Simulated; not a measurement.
Working through vertical energies of changing the electron count of C₂H₅AlO, SMILES C[C](=O)[AlH2]

With the program's Python interface.

Notebook, run cell by cell (the value of a cell's last expression is shown):

```python
import dft
```

```python
def energy(molecule, charge=0, unpaired=0):
    calc = (
        molecule.calculation()
        .basis(gaussian="def2-SVPD")
        .functional("pbe0", dispersion="d4")
    )
    if charge:
        calc = calc.charge(charge)
    if unpaired:
        calc = calc.spin("collinear", total=unpaired)
    return calc.run().report["free_energy_ev"]
```

```python
system = (
    dft.Crystal.molecule()
    .atom("C", [0.3983, 1.0967, -0.5779])
    .atom("C", [0.5991, -0.2652, -0.1409])
    .atom("O", [1.6473, -0.7929, -0.3682])
    .atom("Al", [-0.7303, -1.2619, 0.797])
    .atom("H", [1.2544, 1.5573, -1.0981])
    .atom("H", [0.0892, 1.7886, 0.2841])
    .atom("H", [-0.4646, 1.1572, -1.3098])
    .atom("H", [-0.4899, -2.7547, 1.2694])
    .atom("H", [-2.2149, -0.5714, 1.1273])
)
```

```python
# delta-SCF style differences, no relaxation
parent = energy(system, 0, 0)
cation = energy(system, 1, 1)
print(f"E(N)   = {parent:.5f} eV")
print(f"E(N-1) = {cation:.5f} eV  (1 unpaired)")
print(f"vertical ionisation energy {cation - parent:.3f} eV")
anion = energy(system, -1, 1)
print(f"E(N+1) = {anion:.5f} eV  (1 unpaired)")
print(f"vertical electron affinity {parent - anion:.3f} eV" + ("" if anion < parent else " (unbound in this basis)"))
print(f"fundamental gap IP - EA = {cation + anion - 2 * parent:.3f} eV")
```

    E(N)   = -10785.27010 eV
    E(N-1) = -10776.42614 eV  (1 unpaired)
    vertical ionisation energy 8.844 eV
    E(N+1) = -10786.05242 eV  (1 unpaired)
    vertical electron affinity 0.782 eV
    fundamental gap IP - EA = 8.062 eV

At this unrelaxed geometry removing an electron costs 8.84 eV and adding one releases 0.78 eV.

What to keep in mind:
- Total energies depend on the basis set; only differences at equal settings carry meaning.
- The geometry is a force-field or estimated start, not a minimum of this method, and the basis set is short of its limit. All parts are taken at fixed geometry, without zero-point energy. At an unrelaxed start these energies can be a whole eV from those at the minimum, and a small affinity can change sign.
- Finished in 9.7 s on 1 thread of Intel(R) Xeon(R) 6975P-C (Granite Rapids), with other jobs on the host, peak memory 0.37 GiB.

(Lines on the test bed's own set-up are left out of the output.)
